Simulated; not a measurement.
# BaCu3: one candidate of a structure search

Where does this trial cell of BaCu3 go when cell and atoms are let free?

Method: DFT PBE, scalar-relativistic, plane waves, PAW.

## Step 1: The starting structure

Symmetry: P-62m, No. 189, hexagonal system. Conventional cell: a = 5.005 Å, b = 5.005 Å, c = 4.189 Å, α = 90.00°, β = 90.00°, γ = 120.00°. Ba (site symmetry -62m) is surrounded by 6 Cu at 2.34 to 2.66 Å. Around Cu (site symmetry m2m) lie 2 Ba at 2.34 to 2.66 Å and 4 Cu at 2.52 Å.

Coordinates:

```
Ba Cu
1.0
     5.00453    0.00000    0.00000
    -2.50226    4.33405    0.00000
     0.00000    0.00000    4.18922
Ba Cu
1 3
Direct
  0.00000 0.00000 0.00000
  0.46801 0.00000 0.00000
  0.00000 0.46801 0.00000
  0.53199 0.53199 0.00000
```

The cell is invented: random cell by space group and Wyckoff sites (P-62m, No. 189). The dimensions are guesses.

## Step 2: The guess as it stands, on a coarse mesh

input.yaml

```yaml
crystal:
  lattice:
    - [5.00452644, 0.0, 0.0]
    - [-2.50226322, 4.33404703, 0.0]
    - [0.0, 0.0, 4.18922193]
  atoms:
    - { symbol: Ba, position: [0.0, 0.0, 0.0] }
    - { symbol: Cu, position: [0.46800717, 0.0, 0.0] }
    - { symbol: Cu, position: [0.0, 0.46800717, 0.0] }
    - { symbol: Cu, position: [0.53199283, 0.53199283, 0.0] }
basis:
  ecutwfc: 420
kpoints:
  mp_grid: { grid: [6, 6, 4] }
hamiltonian:
  xc: pbe
scf:
  occupations: { method: gaussian, width: 0.1 }
  lower_state_search: "off"
output:
  forces: true
  stress: true
  eigenvalues: true
```

Run with:

```console
$ dft run input.yaml --threads 1 --pin off --max-ram 2560MiB --backend cpu --events-out ev --progress --plain --runs-dir out
```

Output, cut to the lines that bear on the results:

```text
Warning: RAYON_NUM_THREADS=1 ignored (pool sized by the plan → 1); use --threads N
[...]
Pseudopotentials: kind: paw
Pseudopotential: Ba, paw, valence charge 10, recommended cutoff 420 eV (normal), Ba.paw
Pseudopotential: Cu, paw, valence charge 19, recommended cutoff 420 eV (normal), Cu.paw
Functional definition: PBE
[...]
Crystal: 4 atoms, lattice volume = 90.864 Å³
Basis set: ecut = 420 eV, 1749 PW (Γ), exchange–correlation on 72×72×60 points (8 copies of the dense FFT grid, shifted against one another)
Bands: 41, of which v1, the nominal top of the filled ones, is band 34 counted from 1 (33 counted from 0)
Symmetry: 12 space group operations
Space group: P-62m (ITA 189), of the structure as read, at distance tolerance 4.5e-5 Å
[...]
SCF converged after 9 iterations
Free energy (F): -25819.954295 eV
[...]
E sigma→0 (E₀):  -25819.943074 eV
Entropy (-TS):   -0.022442 eV (-5.610 meV/atom)
Fermi energy:    10.530043 eV
[...]
--- Forces (eV/Å), atoms counted from 1 ---
  atom   1  Ba     0.00000000     0.00000000     0.00000000
  atom   2  Cu     1.81588208     0.00000000     0.00000000
  atom   3  Cu    -0.90794104     1.57260001     0.00000000
  atom   4  Cu    -0.90794104    -1.57260001     0.00000000
[...]
--- Stress (GPa, compression-positive) ---
       23.970417      -0.000000       0.000000
       -0.000000      23.970417       0.000000
        0.000000       0.000000      -1.096860
  P = ⅓ Tr σ = 15.6147 GPa (156.147 kbar)
--- Band table (eV; the first three rows and the last of 21) ---
[...]
```

Run time: 6.2 s. Hardware: 1 thread of Intel Xeon at 2.80GHz (Skylake/Cascade Lake), shared host; peak memory 0.42 GiB.

Read-out: pressure 15.6 GPa, largest force 1.82 eV/Å, gap on this mesh none (metal). A guess like this is first relaxed loosely on the coarse mesh.

## Step 3: A loose first relaxation

input.yaml: that of step 2 with these lines changed.

```diff
@@ -23 +23,6 @@
   eigenvalues: true
+relax:
+  adjacent_minimum: "off"
+  f_tol: 0.04
+  max_steps: 70
+  cell: { stress_tol: 0.4 }
```

Run with:

```console
$ dft run input.yaml --threads 1 --pin off --max-ram 2560MiB --backend cpu --events-out ev --progress --plain --runs-dir out
```

Output:

```text
Warning: RAYON_NUM_THREADS=1 ignored (pool sized by the plan → 1); use --threads N
Engine: dft, x86_64-unknown-linux-gnu
[... 4 set-up lines as earlier in the session ...]
  parameter kappa = 0.804
  parameter beta = 0.06672455060314922
  exchange = pbe_x(kappa = kappa, mu = beta*pi^2/3)
  correlation = pbe_c(beta = beta)
Crystal: 4 atoms, lattice volume = 90.864 Å³
Basis set: ecut = 420 eV, 1749 PW (Γ), exchange–correlation on 72×72×60 points (8 copies of the dense FFT grid, shifted against one another)
Bands: 41, of which v1, the nominal top of the filled ones, is band 34 counted from 1 (33 counted from 0)
[... 2 set-up lines as earlier in the session ...]
k-points: 21 of 144 (time reversal used)
Non-local potential: Ba, projectors of the file, l = 0: 3, l = 1: 2, l = 2: 2, l = 3: 2
Non-local potential: Cu, projectors of the file, l = 0: 3, l = 1: 2, l = 2: 3, l = 3: 1
PAW form: soft (Blöchl's): semilocal exchange-correlation on the pseudo side does not see the compensation charge
PAW one-centre angular grid: Ba, 194 points (default); XC on 64 Gauss nodes
PAW one-centre angular grid: Cu, 590 points (default); XC on 64 Gauss nodes
Initial density: superposition of atomic densities (neutral atoms: chi_scale 0, normalization atom), corrected by the library's trained network
Initial wavefunctions: pseudopotential atomic-orbital guess
Functional: x = pbe(κ = 0.804, μ = 0.2195149727645171), c = pbe(β = 0.06672455060314922)
SCF iter   1: F=—  HF=-25819.974914 eV  |F-HF|=—  |Δ(HF+E_count)|=         —  Δρ=7.71e-3  dr2=1.00e-1  ethr=1.77e-3  ⟨swp⟩=8.9  Hψ=4300  notcnv=0
preconditioner: auto → LDOS  [metal: Δε(μ)=0.019 eV  Ē_g=9.509 eV  σ=0.100 eV  W_gap=0.10  n_scr=26 (ndim 8)  ℏωp=25.5 eV  f_vac=0.211  D(μ)=4.62/eV (n_scr^D=46)  β→1.0]
SCF iter   2: F=—  HF=-25819.977686 eV  |F-HF|=—  |Δ(HF+E_count)|=   2.77e-3  Δρ=1.34e-2  dr2=1.02e-1  ethr=1.50e-4  ⟨swp⟩=2.0  Hψ=1698  notcnv=0  defer=52
SCF iter   3: F=—  HF=-25819.997097 eV  |F-HF|=—  |Δ(HF+E_count)|=   1.94e-2  Δρ=1.79e-2  dr2=1.93e-1  ethr=1.50e-4  ⟨swp⟩=2.0  Hψ=1617  notcnv=0  defer=52
SCF iter   4: F=—  HF=-25819.956060 eV  |F-HF|=—  |Δ(HF+E_count)|=   4.10e-2  Δρ=2.50e-3  dr2=1.06e-2  ethr=1.50e-4  ⟨swp⟩=2.0  Hψ=1515  notcnv=0  defer=52
SCF iter   5: F=—  HF=-25819.954169 eV  |F-HF|=—  |Δ(HF+E_count)|=   1.89e-3  Δρ=8.29e-4  dr2=6.05e-4  ethr=1.59e-5  ⟨swp⟩=2.0  Hψ=1519  notcnv=0  defer=52
SCF iter   6: F=—  HF=-25819.954275 eV  |F-HF|=—  |Δ(HF+E_count)|=   1.06e-4  Δρ=9.38e-5  dr2=8.20e-6  ethr=9.03e-7  ⟨swp⟩=2.0  Hψ=1296  notcnv=0  defer=52
SCF iter   7: F=—  HF=-25819.954295 eV  |F-HF|=—  |Δ(HF+E_count)|=   1.93e-5  Δρ=2.86e-5  dr2=8.55e-7  ethr=1.22e-8  ⟨swp⟩=2.0  Hψ=1508  notcnv=0  defer=52
SCF iter   8: F=—  HF=-25819.954295 eV  |F-HF|=—  |Δ(HF+E_count)|=   2.05e-7  Δρ=1.21e-5  dr2=1.09e-7  ethr=1.28e-9  ⟨swp⟩=2.0  Hψ=1453  notcnv=0  defer=52
SCF iter   9: F=-25819.954295 eV  HF=-25819.954295 eV  |F-HF|=2.19e-8  |Δ(HF+E_count)|=   4.85e-8  Δρ=5.56e-6  dr2=1.93e-8  ethr=1.49e-10  ⟨swp⟩=10.8  Hψ=4294  notcnv=0
SCF 1 converged in 9 iterations: F = -25819.954295 eV  dr2 = 1.93e-8
relax step   1: F+E_penalty+E_count = -25819.95429478 eV  Δ(F+E_penalty+E_count) = +0.000e0 eV  max|allowed force component| = 1.816e0 eV/Å  Δτ_max = 0.0000 Å  P = +15.615 GPa  Ω = 90.864 Å³  (9 SCF iters, dr2 threshold 1.00e-7 eV, accepted)
Crystal: 4 atoms, lattice volume = 97.098 Å³
Basis set: ecut = 420 eV, 1879 PW (Γ), exchange–correlation on 72×72×60 points (8 copies of the dense FFT grid, shifted against one another)
Initial density: handed on by an earlier stage of this run
Initial wavefunctions: those handed on with the density
iter 1 solved again at ethr=5.04e-4 eV; its pass at ethr=3.10e-3 eV (dr2=3.37e-1 eV) is discarded
SCF iter   1: F=—  HF=-25821.294310 eV  |F-HF|=—  |Δ(HF+E_count)|=         —  Δρ=2.22e-2  dr2=3.38e-1  ethr=5.04e-4  ⟨swp⟩=2.3  Hψ=6227  notcnv=0
preconditioner: auto → LDOS  [metal: Δε(μ)=0.067 eV  Ē_g=7.859 eV  σ=0.100 eV  W_gap=0.33  n_scr=26 (ndim 8)  ℏωp=24.1 eV  f_vac=0.196  D(μ)=2.17/eV (n_scr^D=8)  β→1.0]
SCF iter   2: F=—  HF=-25821.848400 eV  |F-HF|=—  |Δ(HF+E_count)|=   5.54e-1  Δρ=7.67e-2  dr2=3.56e0  ethr=5.04e-4  ⟨swp⟩=3.6  Hψ=2581  notcnv=0  recentre
SCF iter   3: F=—  HF=-25821.240217 eV  |F-HF|=—  |Δ(HF+E_count)|=   6.08e-1  Δρ=1.25e-2  dr2=1.05e-1  ethr=5.04e-4  ⟨swp⟩=3.0  Hψ=2623  notcnv=0  defer=49
SCF iter   4: F=—  HF=-25821.219253 eV  |F-HF|=—  |Δ(HF+E_count)|=   2.10e-2  Δρ=1.25e-3  dr2=1.07e-3  ethr=1.56e-4  ⟨swp⟩=2.2  Hψ=1715  notcnv=0  defer=47
SCF iter   5: F=—  HF=-25821.219335 eV  |F-HF|=—  |Δ(HF+E_count)|=   8.19e-5  Δρ=2.85e-4  dr2=1.43e-4  ethr=1.60e-6  ⟨swp⟩=3.0  Hψ=1631  notcnv=0  defer=47
SCF iter   6: F=—  HF=-25821.219328 eV  |F-HF|=—  |Δ(HF+E_count)|=   6.36e-6  Δρ=2.60e-4  dr2=6.46e-5  ethr=2.13e-7  ⟨swp⟩=2.1  Hψ=1519  notcnv=0  defer=47
SCF iter   7: F=—  HF=-25821.219320 eV  |F-HF|=—  |Δ(HF+E_count)|=   8.29e-6  Δρ=3.62e-5  dr2=1.34e-6  ethr=9.65e-8  ⟨swp⟩=2.0  Hψ=1393  notcnv=0  defer=47
SCF iter   8: F=-25821.219321 eV  HF=-25821.219321 eV  |F-HF|=3.88e-8  |Δ(HF+E_count)|=   5.60e-7  Δρ=8.61e-6  dr2=7.46e-8  ethr=5.97e-10  ⟨swp⟩=14.3  Hψ=5311  notcnv=0
SCF 2 converged in 8 iterations: F = -25821.219321 eV  dr2 = 7.46e-8
relax step   2: F+E_penalty+E_count = -25821.21932054 eV  Δ(F+E_penalty+E_count) = -1.265e0 eV  max|allowed force component| = 8.993e-1 eV/Å  Δτ_max = 0.0621 Å  P = +6.959 GPa  Ω = 97.098 Å³  energy of the carried Pulay correction = -1.817e-3 eV  (8 SCF iters, dr2 threshold 4.00e-7 eV, accepted)
Crystal: 4 atoms, lattice volume = 99.256 Å³
Basis set: ecut = 420 eV, 1891 PW (Γ), exchange–correlation on 72×72×60 points (8 copies of the dense FFT grid, shifted against one another)
iter 1 solved again at ethr=1.70e-4 eV; its pass at ethr=3.10e-3 eV (dr2=1.14e-1 eV) is discarded
SCF iter   1: F=—  HF=-25821.788553 eV  |F-HF|=—  |Δ(HF+E_count)|=         —  Δρ=1.28e-2  dr2=1.15e-1  ethr=1.70e-4  ⟨swp⟩=2.7  Hψ=6486  notcnv=0
preconditioner: auto → LDOS  [metal: Δε(μ)=0.035 eV  Ē_g=7.350 eV  σ=0.100 eV  W_gap=0.19  n_scr=26 (ndim 8)  ℏωp=23.9 eV  f_vac=0.122  D(μ)=1.97/eV (n_scr^D=8)  β→1.0]
SCF iter   2: F=—  HF=-25821.832899 eV  |F-HF|=—  |Δ(HF+E_count)|=   4.43e-2  Δρ=2.62e-2  dr2=4.31e-1  ethr=1.70e-4  ⟨swp⟩=3.2  Hψ=2478  notcnv=0  recentre
SCF iter   3: F=—  HF=-25821.766360 eV  |F-HF|=—  |Δ(HF+E_count)|=   6.65e-2  Δρ=1.17e-2  dr2=8.33e-2  ethr=1.70e-4  ⟨swp⟩=3.0  Hψ=2602  notcnv=0  defer=44
SCF iter   4: F=—  HF=-25821.749609 eV  |F-HF|=—  |Δ(HF+E_count)|=   1.68e-2  Δρ=8.25e-4  dr2=8.35e-4  ethr=1.24e-4  ⟨swp⟩=2.0  Hψ=1518  notcnv=0  defer=44
SCF iter   5: F=—  HF=-25821.749514 eV  |F-HF|=—  |Δ(HF+E_count)|=   9.47e-5  Δρ=1.85e-4  dr2=6.11e-5  ethr=1.25e-6  ⟨swp⟩=3.9  Hψ=1790  notcnv=0  defer=44
SCF iter   6: F=—  HF=-25821.749534 eV  |F-HF|=—  |Δ(HF+E_count)|=   2.00e-5  Δρ=4.76e-5  dr2=1.87e-6  ethr=9.13e-8  ⟨swp⟩=2.2  Hψ=1481  notcnv=0  defer=44
SCF iter   7: F=-25821.749535 eV  HF=-25821.749535 eV  |F-HF|=3.87e-7  |Δ(HF+E_count)|=   9.95e-7  Δρ=1.99e-5  dr2=3.33e-7  ethr=5.97e-10  ⟨swp⟩=13.7  Hψ=5788  notcnv=0
SCF 3 converged in 7 iterations: F = -25821.749535 eV  dr2 = 3.33e-7
relax step   3: F+E_penalty+E_count = -25821.74953501 eV  Δ(F+E_penalty+E_count) = -5.302e-1 eV  max|allowed force component| = 2.450e-1 eV/Å  Δτ_max = 0.0666 Å  P = +2.021 GPa  Ω = 99.256 Å³  energy of the carried Pulay correction = -2.419e-3 eV  (7 SCF iters, dr2 threshold 4.00e-7 eV, accepted)
[... 12 lines left out ...]
relax step   4: F+E_penalty+E_count = -25821.86426870 eV  Δ(F+E_penalty+E_count) = -1.147e-1 eV  max|allowed force component| = 3.750e-2 eV/Å  Δτ_max = 0.0262 Å  P = +0.121 GPa  Ω = 97.433 Å³  energy of the carried Pulay correction = -1.912e-3 eV  (7 SCF iters, dr2 threshold 4.00e-7 eV, accepted)
[... 14 lines left out ...]
relax step   5: F+E_penalty+E_count = -25821.90107605 eV  Δ(F+E_penalty+E_count) = -3.681e-2 eV  max|allowed force component| = 2.375e-2 eV/Å  Δτ_max = 0.0087 Å  P = -0.248 GPa  Ω = 93.270 Å³  energy of the carried Pulay correction = -7.160e-4 eV  (8 SCF iters, dr2 threshold 4.00e-7 eV, accepted)
[... 13 lines left out ...]
relax step   6: F+E_penalty+E_count = -25821.90078276 eV  Δ(F+E_penalty+E_count) = +2.933e-4 eV  max|allowed force component| = 1.752e-2 eV/Å  Δτ_max = 0.0009 Å  P = -0.198 GPa  Ω = 90.587 Å³  energy of the carried Pulay correction = +8.350e-5 eV  (7 SCF iters, dr2 threshold 4.00e-7 eV, rejected (line search))
[... 13 lines left out ...]
relax step   7: F+E_penalty+E_count = -25821.90396704 eV  Δ(F+E_penalty+E_count) = -2.891e-3 eV  max|allowed force component| = 3.541e-4 eV/Å  Δτ_max = 0.0034 Å  P = -0.103 GPa  Ω = 91.762 Å³  energy of the carried Pulay correction = -2.694e-4 eV  (8 SCF iters, accepted)
[... 12 lines left out ...]
relax step   8: F+E_penalty+E_count = -25821.92222839 eV  Δ(F+E_penalty+E_count) = -1.826e-2 eV  max|allowed force component| = 3.527e-4 eV/Å  Δτ_max = 0.0000 Å  P = +0.389 GPa  Ω = 91.762 Å³  stress off target by 5.92e-1 GPa  SCF on the basis re-selected at this cell (its energy is not comparable with the rows above)  (7 SCF iters)
[... 11 lines left out ...]
relax step   9: F+E_penalty+E_count = -25821.92335837 eV  Δ(F+E_penalty+E_count) = -1.130e-3 eV  max|allowed force component| = 6.013e-4 eV/Å  Δτ_max = 0.0001 Å  P = -0.054 GPa  Ω = 92.739 Å³  energy of the carried Pulay correction = -2.549e-4 eV  (6 SCF iters, dr2 threshold 4.00e-7 eV, accepted)
iter 1 solved again at ethr=3.95e-8 eV; its pass at ethr=3.10e-3 eV (dr2=2.64e-5 eV) is discarded
SCF iter   1: F=—  HF=-25821.922889 eV  |F-HF|=—  |Δ(HF+E_count)|=         —  Δρ=2.68e-4  dr2=1.51e-6  ethr=3.95e-8  ⟨swp⟩=4.4  Hψ=6988  notcnv=0
preconditioner: auto → Resta (q_TF=auto, 2.584 Å⁻¹)  ε∞=12.7  [insulator: Δε(μ)=0.180 eV  Ē_g=7.211 eV  σ=0.100 eV  W_gap=0.77  n_scr=26 (ndim 8)  ℏωp=24.7 eV  f_vac=0.000  D(μ)=1.23/eV (n_scr^D=6)  ε∞_Penn≈12.7]
SCF iter   2: F=—  HF=-25821.923413 eV  |F-HF|=—  |Δ(HF+E_count)|=   5.24e-4  Δρ=1.36e-4  dr2=4.84e-7  ethr=2.26e-9  ⟨swp⟩=2.0  Hψ=1539  notcnv=0
SCF iter   3: F=—  HF=-25821.923597 eV  |F-HF|=—  |Δ(HF+E_count)|=   1.84e-4  Δρ=1.43e-5  dr2=6.19e-8  ethr=7.22e-10  ⟨swp⟩=2.0  Hψ=1339  notcnv=0
SCF iter   4: F=—  HF=-25821.923598 eV  |F-HF|=—  |Δ(HF+E_count)|=   9.43e-7  Δρ=2.05e-6  dr2=8.29e-9  ethr=9.23e-11  ⟨swp⟩=2.0  Hψ=1444  notcnv=0
iter 5 did not close the SCF: its close was put off for the readings that it lacked (scf_convergence_deferred on its scf_iter line)
SCF iter   5: F=-25821.923598 eV  HF=-25821.923598 eV  |F-HF|=1.30e-9  |Δ(HF+E_count)|=  8.37e-10  Δρ=1.36e-6  dr2=2.22e-9  ethr=1.24e-11  ⟨swp⟩=2.0  Hψ=1421  notcnv=0
SCF iter   6: F=-25821.923598 eV  HF=-25821.923598 eV  |F-HF|=5.82e-11  |Δ(HF+E_count)|=  3.57e-10  Δρ=2.73e-7  dr2=8.94e-11  ethr=3.31e-12  ⟨swp⟩=4.1  Hψ=3604  notcnv=0
SCF 10 converged in 6 iterations: F = -25821.923598 eV  dr2 = 8.94e-11
relax step  10: F+E_penalty+E_count = -25821.92359823 eV  Δ(F+E_penalty+E_count) = -2.399e-4 eV  max|allowed force component| = 6.003e-4 eV/Å  Δτ_max = 0.0000 Å  P = -0.063 GPa  Ω = 92.739 Å³  stress off target by 1.09e-1 GPa  SCF on the basis re-selected at this cell (its energy is not comparable with the rows above)  (6 SCF iters)
basis re-selected at this cell: Δ(F+E_penalty+E_count) = -2.399e-4 eV, ΔP = -0.009 GPa vs the last step (what re-selecting the basis moved, of the pressure what is left beyond the Pulay correction that the steps carried, after the strain that the cell walked since its last selection, with what the two solves' SCF thresholds leave and, on support functions, any second-order correction that the steps lacked; it is no measure of the basis error at this ecutwfc). This SCF's stress stands 1.09e-1 GPa from its target on what of the cell is left free (relax.cell.stress_tol is 4.00e-1 GPa) and its largest allowed force component is 6.00e-4 eV/Å (relax.f_tol is 4.00e-2 eV/Å): within both
SCF converged after 6 iterations
Free energy (F): -25821.923598 eV
Harris-Foulkes:  -25821.923598 eV  (|F-HF|=5.82e-11)
Internal energy: -25821.917456 eV  (E = F + TS)
E sigma→0 (E₀):  -25821.920527 eV
Entropy (-TS):   -0.006143 eV (-1.536 meV/atom)
Fermi energy:    9.939079 eV
--- Per-component energies (eV) ---
  E_band       = -1499.428608
  E_kinetic    = 1069.260732
  E_local      = -16799.553025  (includes V_loc(G=0)·N_el)
  E_nonlocal   = 1240.034346
  E_hartree    = 7441.101643
  E_xc         = -431.871178
  E_vxc        = -475.790795  (∫ρ·V_xc dr)
  E_paw        = -10227.735305  (= ΣΔE_a)
  E_vpaw       = -1415.585142  (= ΣTr[D̂ρ^β])
  E_aug_tail   = 0.000818  (compensation charges beyond the density's cutoff)
  E_ewald      = -8113.155487
  E_smearing   = -0.006143  (= −TS)
  E_closure    = 0.000000  (closes the sum)
  Σ components = -25821.923598   (vs F -25821.923598, Δ=0.00e0)
--- Forces (eV/Å), atoms counted from 1 ---
  atom   1  Ba    -0.00000000    -0.00000000     0.00000000
  atom   2  Cu     0.00060031    -0.00000000     0.00000000
  atom   3  Cu    -0.00030015     0.00051988    -0.00000000
  atom   4  Cu    -0.00030015    -0.00051988    -0.00000000
  max |Σ_I F_I| component: 1.08e-19 eV/Å
--- Stress (GPa, compression-positive) ---
       -0.109014       0.000000      -0.000000
        0.000000      -0.109014       0.000000
       -0.000000       0.000000       0.028652
  P = ⅓ Tr σ = -0.0631 GPa (-0.631 kbar)
--- Band table (eV; the first three rows and the last of 21) ---
  k-point 0: bands = ["-102.5631", "-102.5614", "-102.5614", "-60.1759", "-60.1759", "-60.1673", "-59.8760", "-59.8555", "-59.8555", "-59.7989", "-59.7969", "-59.7969", "-18.4985", "-3.9423", "-3.9423", "-2.7507", "4.3338", "5.9386", "5.9386", "6.5307", "6.8782", "7.1026", "7.1026", "7.1516", "7.1516", "7.2864", "7.3933", "7.3933", "7.5165", "7.8796", "7.8796", "7.9146", "9.8746", "10.1293", "10.1293", "10.4353", "13.2665", "13.2665", "15.8743", "15.8743", "15.9584"]
  k-point 1: bands = ["-102.5631", "-102.5614", "-102.5614", "-60.1759", "-60.1759", "-60.1673", "-59.8759", "-59.8555", "-59.8555", "-59.7995", "-59.7974", "-59.7974", "-18.3547", "-3.9290", "-3.7871", "-3.7871", "4.9691", "6.0620", "6.0620", "6.5758", "6.8405", "6.8405", "7.0601", "7.1736", "7.1775", "7.1775", "7.4632", "7.6680", "7.6680", "7.8398", "7.8398", "7.9160", "10.5161", "10.5161", "10.6352", "12.0616", "12.3467", "12.3467", "14.0481", "14.7727", "14.7727"]
  k-point 2: bands = ["-102.5631", "-102.5614", "-102.5614", "-60.1758", "-60.1758", "-60.1672", "-59.8759", "-59.8555", "-59.8555", "-59.8001", "-59.7980", "-59.7980", "-18.2024", "-4.9014", "-3.6224", "-3.6224", "5.6865", "6.1672", "6.1672", "6.5506", "6.5506", "6.6107", "6.8886", "7.1921", "7.1921", "7.4112", "7.8008", "7.8008", "7.9175", "7.9781", "7.9781", "8.3960", "9.2499", "11.4299", "11.4299", "11.5590", "11.6394", "11.6394", "13.2595", "13.2595", "15.2165"]
  k-point 20: bands = ["-102.5622", "-102.5622", "-102.5614", "-60.1757", "-60.1715", "-60.1715", "-59.8657", "-59.8657", "-59.8556", "-59.7991", "-59.7991", "-59.7980", "-18.1933", "-4.9001", "-3.7572", "-3.7572", "6.7273", "6.9561", "6.9575", "6.9575", "6.9978", "6.9978", "7.0808", "7.1188", "7.1188", "7.3020", "7.3020", "7.3161", "7.3161", "7.7420", "7.9232", "9.1352", "9.1352", "9.3463", "9.3463", "10.3307", "13.1160", "13.1160", "13.1979", "14.2885", "14.2885"]
--- Relaxed structure (8 steps of the walk, 7 accepted, 2 SCFs on fresh bases) ---
  F+E_penalty+E_count = -25821.92359823 eV   max|allowed force component| = 6.003e-4 eV/Å   (the final SCF, on the basis selected at the relaxed cell)
  cell:  # Å, volume = 92.7385 Å³
    - [5.614513068372526, -1.1434193642802623e-33, 0.0]
    - [-2.807256534186263, 4.862310947090324, 0.0]
    - [0.0, 0.0, 3.3970773291482197]
  atoms:
    - { symbol: Ba, position: [6.162221759956043e-19, 8.005097608673184e-19, 0.0] }
    - { symbol: Cu, position: [0.49998218829518276, 8.005097608673185e-19, 0.0] }
    - { symbol: Cu, position: [8.326672684688674e-17, 0.4999821882951829, 0.0] }
    - { symbol: Cu, position: [0.5000178117048172, 0.5000178117048171, 0.0] }
```

It took 68 s on 1 thread of Intel Xeon at 2.80GHz (Skylake/Cascade Lake), shared host; peak memory 0.45 GiB.

Step by step:

| step | E - E(step 1) (eV/cell) | largest force component (eV/Å) | pressure (GPa) | volume (Å³) |
| --- | --- | --- | --- | --- |
| 1 | 0.0000 | 1.8159 | 15.61 | 90.86 |
| 2 | -1.2650 | 0.8993 | 6.96 | 97.10 |
| 3 | -1.7952 | 0.2450 | 2.02 | 99.26 |
| 4 | -1.9100 | 0.0375 | 0.12 | 97.43 |
| 5 | -1.9468 | 0.0238 | -0.25 | 93.27 |
| 6 | -1.9465 | 0.0175 | -0.20 | 90.59 |
| 7 | -1.9497 | 0.0004 | -0.10 | 91.76 |
| 8 | -1.9679 | 0.0004 | 0.39 | 91.76 |
| 9 | -1.9691 | 0.0006 | -0.05 | 92.74 |
| 10 | -1.9693 | 0.0006 | -0.06 | 92.74 |

Step 1 is the start. Steps 8, 10 each repeat the geometry before them on a plane-wave basis chosen anew, so the energy can jump there without any move. Step 6 was tried and not accepted.

|  | before | after | change |
| --- | --- | --- | --- |
| a (Å) | 5.005 | 5.615 | +12.2 % |
| b (Å) | 5.005 | 5.615 | +12.2 % |
| c (Å) | 4.189 | 3.397 | -18.9 % |
| volume (Å³/atom) | 22.72 | 23.18 | +2.1 % |
| shortest distance (Å) | 2.342 | 2.807 | +19.9 % |
| space group (0.01 Å) | P-62m | P6/mmm | changed |

(Part 1 of 2 ends here.)
